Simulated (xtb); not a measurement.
**CH4FSeSn (SMILES [CH3][Sn]([F])[SeH]): a chain of runs**

We compute a structure relaxation (GFN0-xTB), then vibrational wavenumbers, then the harmonic vibrations of CH4FSeSn. 

Program for the calculation: xtb 6.7.1.

## Step 1: Starting point

The species is CH4FSeSn (8 atoms), meant as a doublet with charge 0. As SMILES, `[CH3][Sn]([F])[SeH]`. Geometry: a GFN2-xTB relaxation, a rough one for these elements and not checked as a minimum. This is one conformer, not always the lowest. The run starts from this shape.

Bond lengths: C1–Sn2 2.345 Å, Sn2–F3 2.056 Å, Sn2–Se4 2.645 Å, C1–H5 1.084 Å, C1–H6 1.083 Å, C1–H7 1.084 Å, Se4–H8 1.432 Å. Angles: C1–Sn2–F3 96.9°, C1–Sn2–Se4 105.8°, F3–Sn2–Se4 95.5°, Sn2–C1–H5 108.5°, Sn2–C1–H6 108.7°, Sn2–C1–H7 104.0°, Sn2–Se4–H8 93.0°, H5–C1–H6 111.9°, H5–C1–H7 112.0°, H6–C1–H7 111.4°.

## Step 2: A geometry optimisation at GFN0-xTB (run 1)

Contents of geom.xyz:

```xyz
8

C     -0.274410     1.412630    -0.457430
Sn    -0.593390    -0.343480     1.064090
F      1.360940    -0.491670     1.684080
Se    -0.570150    -2.558940    -0.381020
H     -1.129270     1.450530    -1.122860
H     -0.152210     2.334820     0.097320
H      0.635310     1.143130    -0.981050
H      0.723170    -2.947020     0.096870
```

Command:

```bash
xtb geom.xyz -u 1 --gfn0 -o vtight --parallel 1 > geom.out 2> xtb.err
```

The log of the run:

```text
* xtb version 6.7.1
   ID    Z sym.   atoms
    1    6 C      1
    2   50 Sn     2
    3    9 F      3
    4   34 Se     4
    5    1 H      5-8

           -------------------------------------------------
          |                Calculation Setup                |
           -------------------------------------------------

          program call               : xtb geom.xyz -u 1 --gfn0 -o vtight --parallel 1
          coordinate file            : geom.xyz
          omp threads                :                     1

########################################################################
[WARNING] Please study the warnings concerning your input carefully
-1- prog_main_parseArguments: The use of '--gfn0' is discouraged, please use '--gfn 0' next time
########################################################################

           -------------------------------------------------
          |                 G F N 0 - x T B                 |
           -------------------------------------------------

      * Hamiltonian:
        H0-scaling (s, p, d)           2.000000    2.486800    2.270000
        zeta-weighting                 1.000000
      * Dispersion:
        s8                             2.850000
        a1                             0.800000
        a2                             4.600000
        s9                             0.000000
      * Repulsion:
        kExp                           1.500000
        rExp                           1.000000
      * Coulomb:
        alpha                          0.000000
        third order                    atomic
        anisotropic                    false
      * Polar bond correction:
        rad-shift                      0.053700
        strength                      -0.012900
        en-exp                         3.484700
        en-scale                       0.509700

          ...................................................
          :                      SETUP                      :
          :.................................................:
          :  # basis functions                  36          :
          :  # atomic orbitals                  34          :
          :  # shells                           18          :
          :  # electrons                        25          :
          :  electronic temp.          300.0000000     K    :
          :  accuracy                    1.0000000          :
          :  -> integral cutoff          0.2500000E+02      :
          :  -> integral neglect         0.1000000E-07      :
          ...................................................
  Checking positiv definite overlap ...  done.

         #    Occupation            Energy/Eh            Energy/eV
      -------------------------------------------------------------
         1        2.0000           -0.8559965             -23.2929
       ...           ...                  ...                  ...
         7        2.0000           -0.5012435             -13.6395
         8        2.0000           -0.4528754             -12.3234
         9        2.0000           -0.4487244             -12.2104
[... 8 lines of this table left out ...]
        18                         -0.1219826              -3.3193
       ...                                ...                  ...
        34                          0.9440208              25.6881
      -------------------------------------------------------------
                  HL-Gap            0.1678416 Eh            4.5672 eV
             Fermi-level            0.0000000 Eh            0.0000 eV

 EHT (total)                   0 d,  0 h,  0 min,  0.002 sec
 EHT setup                      ...        0 min,  0.000 sec (  2.336%)
 Coordination number            ...        0 min,  0.000 sec (  1.539%)
 EEQ model density              ...        0 min,  0.000 sec (  1.003%)
 D4 Dispersion                  ...        0 min,  0.000 sec (  4.154%)
 Integral evaluation            ...        0 min,  0.001 sec ( 26.766%)
 Cholesky factorization         ...        0 min,  0.000 sec (  1.435%)
 Zeroth order Hamiltonian       ...        0 min,  0.000 sec ( 12.958%)
 Gradient calculation           ...        0 min,  0.001 sec ( 44.571%)

         :::::::::::::::::::::::::::::::::::::::::::::::::::::
         ::                     SUMMARY                     ::
         :::::::::::::::::::::::::::::::::::::::::::::::::::::
         :: total energy             -13.811420179453 Eh    ::
         :: gradient norm              0.024302132068 Eh/a0 ::
         :: HOMO-LUMO gap              4.567201670169 eV    ::
         ::.................................................::
         :: H0 energy                -13.808754279068 Eh    ::
         :: repulsion energy           0.074914686098 Eh    ::
         :: electrostat energy        -0.075752328025 Eh    ::
         :: -> Gsolv                   0.000000000000 Eh    ::
         ::    -> Gsasa                0.000000000000 Eh    ::
         ::    -> Gshift               0.000000000000 Eh    ::
         :: dispersion energy         -0.001828258458 Eh    ::
         :: short-range corr.         -0.000000000000 Eh    ::
         :: add. restraining           0.000000000000 Eh    ::
         :: total charge              -0.000000000000 e     ::
         :::::::::::::::::::::::::::::::::::::::::::::::::::::

[... 26 lines left out ...]
          :   energy convergence         0.1000000E-06 Eh   :
          :   grad. convergence          0.2000000E-03 Eh/α :
[... 20 lines left out ...]
 * total energy  :   -13.8114202 Eh     change        0.0000000E+00 Eh
[... 8 lines left out ...]
 * total energy  :   -13.8151924 Eh     change       -0.3772232E-02 Eh
[... 8 lines left out ...]
 * total energy  :   -13.8147185 Eh     change        0.4738684E-03 Eh
[... 8 lines left out ...]
 * total energy  :   -13.8165666 Eh     change       -0.1848054E-02 Eh
[... 8 lines left out ...]
 * total energy  :   -13.8167112 Eh     change       -0.1445984E-03 Eh
[... 8 lines left out ...]
 * total energy  :   -13.8168224 Eh     change       -0.1112313E-03 Eh
[... 8 lines left out ...]
 * total energy  :   -13.8168671 Eh     change       -0.4467885E-04 Eh
[... 8 lines left out ...]
 * total energy  :   -13.8169164 Eh     change       -0.4930265E-04 Eh
[... 8 lines left out ...]
 * total energy  :   -13.8169709 Eh     change       -0.5450630E-04 Eh
[... 8 lines left out ...]
 * total energy  :   -13.8170546 Eh     change       -0.8364926E-04 Eh
[... 8 lines left out ...]
 * total energy  :   -13.8171128 Eh     change       -0.5824189E-04 Eh
[... 8 lines left out ...]
 * total energy  :   -13.8171628 Eh     change       -0.5002315E-04 Eh
[... 8 lines left out ...]
 * total energy  :   -13.8170924 Eh     change        0.7046718E-04 Eh
[... 8 lines left out ...]
 * total energy  :   -13.8171913 Eh     change       -0.9892386E-04 Eh
[... 8 lines left out ...]
 * total energy  :   -13.8172046 Eh     change       -0.1331068E-04 Eh
[... 8 lines left out ...]
 * total energy  :   -13.8172122 Eh     change       -0.7581651E-05 Eh
[... 8 lines left out ...]
 * total energy  :   -13.8172209 Eh     change       -0.8678960E-05 Eh
[... 8 lines left out ...]
 * total energy  :   -13.8172219 Eh     change       -0.1088784E-05 Eh
[... 8 lines left out ...]
 * total energy  :   -13.8172226 Eh     change       -0.6453293E-06 Eh
[... 8 lines left out ...]
 * total energy  :   -13.8172233 Eh     change       -0.7522546E-06 Eh
[... 19 lines left out ...]
 * total energy  :   -13.8172238 Eh     change       -0.4626035E-06 Eh
[... 8 lines left out ...]
 * total energy  :   -13.8172240 Eh     change       -0.2292317E-06 Eh
[... 8 lines left out ...]
 * total energy  :   -13.8172243 Eh     change       -0.2208472E-06 Eh
[... 8 lines left out ...]
 * total energy  :   -13.8172247 Eh     change       -0.4187821E-06 Eh
[... 8 lines left out ...]
 * total energy  :   -13.8172252 Eh     change       -0.5041126E-06 Eh
[... 8 lines left out ...]
 * total energy  :   -13.8172258 Eh     change       -0.6037181E-06 Eh
[... 8 lines left out ...]
 * total energy  :   -13.8172262 Eh     change       -0.3856477E-06 Eh
[... 8 lines left out ...]
 * total energy  :   -13.8172264 Eh     change       -0.2408044E-06 Eh
[... 8 lines left out ...]
 * total energy  :   -13.8172266 Eh     change       -0.1515201E-06 Eh
[... 8 lines left out ...]
 * total energy  :   -13.8172267 Eh     change       -0.1084507E-06 Eh
[... 8 lines left out ...]
 * total energy  :   -13.8172268 Eh     change       -0.9811174E-07 Eh
[... 4 lines left out ...]
   *** GEOMETRY OPTIMIZATION CONVERGED AFTER 31 ITERATIONS ***
[... 2 lines left out ...]
 total energy gain   :        -0.0058066 Eh       -3.6437 kcal/mol
[... 15 lines left out ...]
 final structure:
[... 31 lines left out ...]
          |                Final Singlepoint                |
[... 16 lines left out ...]
         #    Occupation            Energy/Eh            Energy/eV
      -------------------------------------------------------------
         1        2.0000           -0.8598131             -23.3967
       ...           ...                  ...                  ...
         7        2.0000           -0.5012334             -13.6393
         8        2.0000           -0.4544837             -12.3671
         9        2.0000           -0.4489837             -12.2175
[... 8 lines of this table left out ...]
        18                         -0.1193659              -3.2481
       ...                                ...                  ...
        34                          0.9261263              25.2012
      -------------------------------------------------------------
                  HL-Gap            0.1771244 Eh            4.8198 eV
             Fermi-level            0.0000000 Eh            0.0000 eV

 EHT (total)                   0 d,  0 h,  0 min,  0.001 sec
 EHT setup                      ...        0 min,  0.000 sec (  1.780%)
 Coordination number            ...        0 min,  0.000 sec (  0.553%)
 EEQ model density              ...        0 min,  0.000 sec (  0.825%)
 D4 Dispersion                  ...        0 min,  0.000 sec (  3.507%)
 Integral evaluation            ...        0 min,  0.000 sec ( 29.994%)
 Cholesky factorization         ...        0 min,  0.000 sec (  0.744%)
 Zeroth order Hamiltonian       ...        0 min,  0.000 sec (  9.703%)
 Gradient calculation           ...        0 min,  0.001 sec ( 49.740%)

         :::::::::::::::::::::::::::::::::::::::::::::::::::::
         ::                     SUMMARY                     ::
         :::::::::::::::::::::::::::::::::::::::::::::::::::::
         :: total energy             -13.817226766593 Eh    ::
         :: gradient norm              0.000045538830 Eh/a0 ::
         :: HOMO-LUMO gap              4.819800166841 eV    ::
         ::.................................................::
         :: H0 energy                -13.815016887327 Eh    ::
         :: repulsion energy           0.073878030119 Eh    ::
         :: electrostat energy        -0.074217824512 Eh    ::
         :: -> Gsolv                   0.000000000000 Eh    ::
         ::    -> Gsasa                0.000000000000 Eh    ::
         ::    -> Gshift               0.000000000000 Eh    ::
         :: dispersion energy         -0.001870084872 Eh    ::
         :: short-range corr.         -0.000000000000 Eh    ::
         :: add. restraining           0.000000000000 Eh    ::
         :: total charge               0.000000000000 e     ::
         :::::::::::::::::::::::::::::::::::::::::::::::::::::

           -------------------------------------------------
          |                Property Printout                |
           -------------------------------------------------

    * Orbital Energies and Occupations

         #    Occupation            Energy/Eh            Energy/eV
      -------------------------------------------------------------
         1        2.0000           -0.8598131             -23.3967
         2        2.0000           -0.7656653             -20.8348
         3        2.0000           -0.7083123             -19.2742
[... 20 lines of this table left out ...]
        24                          0.0138682               0.3774
       ...                                ...                  ...
        34                          0.9261263              25.2012
      -------------------------------------------------------------
                  HL-Gap            0.1771244 Eh            4.8198 eV
             Fermi-level            0.0000000 Eh            0.0000 eV

     #   Z          covCN         q      C6AA      α(0)
     1   6 C        3.635    -0.584    39.309     9.118
     2  50 Sn       2.430     0.540   389.302    39.619
     3   9 F        0.701    -0.264    11.977     3.988
[... 4 lines of this table left out ...]
     8   1 H        0.923     0.141     1.451     1.884

 Mol. C6AA /au·bohr⁶  :       2400.540156
 Mol. C8AA /au·bohr⁸  :     170328.068836
 Mol. α(0) /au        :         86.852854

Wiberg/Mayer (AO) data.
largest (>0.10) Wiberg bond orders for each atom

 ---------------------------------------------------------------------------
     #   Z sym  total        # sym  WBO       # sym  WBO       # sym  WBO
 ---------------------------------------------------------------------------
     1   6 C    3.934 --     6 H    0.962     5 H    0.958     7 H    0.955
                             2 Sn   0.819     4 Se   0.181
     2  50 Sn   2.774 --     4 Se   1.051     1 C    0.819     3 F    0.806
     3   9 F    0.976 --     2 Sn   0.806     4 Se   0.110
     4  34 Se   2.301 --     2 Sn   1.051     8 H    0.946     1 C    0.181
                             3 F    0.110
     5   1 H    0.981 --     1 C    0.958
     6   1 H    0.985 --     1 C    0.962
     7   1 H    0.981 --     1 C    0.955
     8   1 H    0.981 --     4 Se   0.946
 ---------------------------------------------------------------------------

Topologies differ in total number of bonds
Writing topology from bond orders to xtbtopo.mol

 dipole moment from electron density (au)
     X       Y       Z
  -1.5964  -0.6198  -0.5889  total (Debye):    4.603

           -------------------------------------------------
          |                Geometry Summary                 |
           -------------------------------------------------

      molecular mass/u    :      232.7104032
   center of mass at/Å    :       -0.3690592      -0.9293651       0.3857151
  moments of inertia/u·Å² :        0.1399597E+03   0.4347922E+03   0.4548771E+03
rotational constants/cm⁻¹ :        0.1204464E+00   0.3877170E-01   0.3705975E-01

 * 4 selected distances

     #   Z          #   Z                                           value/Å
     1   6 C        5   1 H                                       1.0889181
     1   6 C        6   1 H                                       1.0881961 (min)
     1   6 C        7   1 H                                       1.0886451
     4  34 Se       8   1 H                                       1.4606369 (max)

 * 2 distinct bonds (by element types)

   Z      Z             #   av. dist./Å        max./Å        min./Å
   1 H    6 C           3     1.0885864     1.0889181     1.0881961
   1 H   34 Se          1     1.4606369     1.4606369     1.4606369

optimized geometry written to: xtbopt.xyz

           -------------------------------------------------
          | TOTAL ENERGY              -13.817226766593 Eh   |
          | GRADIENT NORM               0.000045538830 Eh/α |
          | HOMO-LUMO GAP               4.819800166841 eV   |
           -------------------------------------------------

------------------------------------------------------------------------
------------------------------------------------------------------------
 total:
 * wall-time:     0 d,  0 h,  0 min,  0.062 sec
 *  cpu-time:     0 d,  0 h,  0 min,  0.062 sec
 * ratio c/w:     1.000 speedup
 SCF:
 * wall-time:     0 d,  0 h,  0 min,  0.002 sec
 *  cpu-time:     0 d,  0 h,  0 min,  0.002 sec
 * ratio c/w:     0.997 speedup
 ANC optimizer:
 * wall-time:     0 d,  0 h,  0 min,  0.053 sec
 *  cpu-time:     0 d,  0 h,  0 min,  0.053 sec
 * ratio c/w:     1.000 speedup
```

Standard error:

```text
normal termination of xtb
```

Run time: 0.082 s. Hardware: 1 thread of Intel Xeon 6975P-C (Granite Rapids), shared host.

Steps, from the record of the run:

```tsv
step	energy from the first frame kept (eV)
0	0.0000
2	-0.0898
4	-0.1440
6	-0.1482
8	-0.1510
10	-0.1549
12	-0.1543
14	-0.1574
16	-0.1578
18	-0.1579
20	-0.1579
22	-0.1579
24	-0.1580
26	-0.1580
28	-0.1580
30	-0.1580
```

After the run. Bond lengths: C1–Sn2 2.236 Å, Sn2–F3 2.028 Å, Sn2–Se4 2.598 Å, C1–H5 1.089 Å, C1–H6 1.088 Å, C1–H7 1.089 Å, Se4–H8 1.461 Å. Angles: C1–Sn2–F3 89.1°, C1–Sn2–Se4 98.1°, F3–Sn2–Se4 89.6°, Sn2–C1–H5 109.9°, Sn2–C1–H6 111.5°, Sn2–C1–H7 109.0°, Sn2–Se4–H8 89.5°, H5–C1–H6 108.3°, H5–C1–H7 109.3°, H6–C1–H7 108.7°.

(Part 1 of 2 ends here.)
